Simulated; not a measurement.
# C2H7NSi: the cost of one run

Program: the Python package of the program. Level of theory: B3LYP/aug-cc-pVDZ. These are calculated values, not measurements.

## 1. The structure

Bond lengths: C1–N2 1.431 Å, N2–C3 1.473 Å, C1–Si4 1.863 Å, C3–Si4 1.887 Å, C1–H5 1.140 Å, C1–H6 1.140 Å, N2–H7 1.054 Å, C3–H8 1.147 Å, C3–H9 1.074 Å, Si4–H10 1.413 Å, Si4–H11 1.533 Å. Angles (14 of 21 angles, heavy atoms first): C1–N2–C3 95.5°, N2–C1–Si4 91.9°, N2–C3–Si4 89.7°, C1–Si4–C3 69.9°, C1–N2–H7 113.8°, C3–N2–H7 114.8°, N2–C1–H5 114.5°, N2–C1–H6 115.7°, Si4–C1–H5 115.7°, Si4–C1–H6 116.2°, N2–C3–H8 111.3°, N2–C3–H9 113.6°, Si4–C3–H8 111.5°, Si4–C3–H9 120.0°.

The script holds or builds the structure itself.

## 2. The code

File c2h7nsi_bde.py:

```python
"""Cost of removing each kind of hydrogen from C2H7NSi, fragments frozen."""

from dataclasses import dataclass

import dft as az


@dataclass
class Settings:
    basis: str = "aug-cc-pVDZ"
    functional: str = "b3lyp"


opts = Settings()


def energy_of(molecule, charge=0, unpaired=0):
    calc = molecule.calculation().basis(gaussian=opts.basis).functional(opts.functional)
    if charge:
        calc = calc.charge(charge)
    if unpaired:
        calc = calc.spin("collinear", total=unpaired)
    return calc.run(threads=1, backend="cpu").report["free_energy_ev"]

def without(molecule, index):
    rest = az.Crystal.molecule()
    for i, site in enumerate(molecule.cartesian_sites):
        if i != index:
            rest = rest.atom(site.symbol, site.position_ang)
    return rest

geometry_ang = [
    ("C", (-0.5401, 0.9571, -0.17)),
    ("N", (0.0506, 0.577, 1.0765)),
    ("C", (0.1005, -0.8636, 0.7754)),
    ("Si", (0.272, -0.4639, -1.0606)),
    ("H", (-1.6801, 0.9552, -0.172)),
    ("H", (-0.2772, 2.0017, -0.5433)),
    ("H", (0.9875, 1.0239, 1.2573)),
    ("H", (1.0555, -1.3441, 1.192)),
    ("H", (-0.7556, -1.4072, 1.129)),
    ("H", (1.571, -0.2172, -1.56)),
    ("H", (-0.7187, -1.2759, -1.9036)),
]
c2h7nsi = az.Crystal.molecule()
for symbol, xyz in geometry_ang:
    c2h7nsi = c2h7nsi.atom(symbol, xyz)

whole = energy_of(c2h7nsi, 0)
hydrogen = energy_of(az.Crystal.molecule().atom("H", (0, 0, 0)), 0, 1)
print(f"E(molecule) = {whole:.5f} eV, E(H) = {hydrogen:.5f} eV")
for index in [8, 6, 10]:
    radical = energy_of(without(c2h7nsi, index), 0, 1)
    print(f"H{index}: homolysis {96.485332 * (radical + hydrogen - whole):.1f} kJ/mol")
    anion = energy_of(without(c2h7nsi, index), -1)
    print(f"H{index}: loss of a proton {96.485332 * (anion - whole):.1f} kJ/mol")
```

## 3. The calls as engine input

The engine receives this input (first run):

```yaml
crystal:
  periodic: [false, false, false]
  atoms:
    - { symbol: C, position_ang: [-0.5401, 0.9571, -0.17] }
    - { symbol: "N", position_ang: [0.0506, 0.577, 1.0765] }
    - { symbol: C, position_ang: [0.1005, -0.8636, 0.7754] }
    - { symbol: Si, position_ang: [0.272, -0.4639, -1.0606] }
    - { symbol: H, position_ang: [-1.6801, 0.9552, -0.172] }
    - { symbol: H, position_ang: [-0.2772, 2.0017, -0.5433] }
    - { symbol: H, position_ang: [0.9875, 1.0239, 1.2573] }
    - { symbol: H, position_ang: [1.0555, -1.3441, 1.192] }
    - { symbol: H, position_ang: [-0.7556, -1.4072, 1.129] }
    - { symbol: H, position_ang: [1.571, -0.2172, -1.56] }
    - { symbol: H, position_ang: [-0.7187, -1.2759, -1.9036] }
basis:
  gaussian:
    orbitals: aug-cc-pVDZ
hamiltonian:
  xc: b3lyp
```

## 4. The run

Launch:

```sh
> python c2h7nsi_bde.py
```

**Question.** How long does this script take on 1 thread of Arm Neoverse V1, shared host, and how much memory does it need?

About 68 s, with a peak of 0.48 GiB.
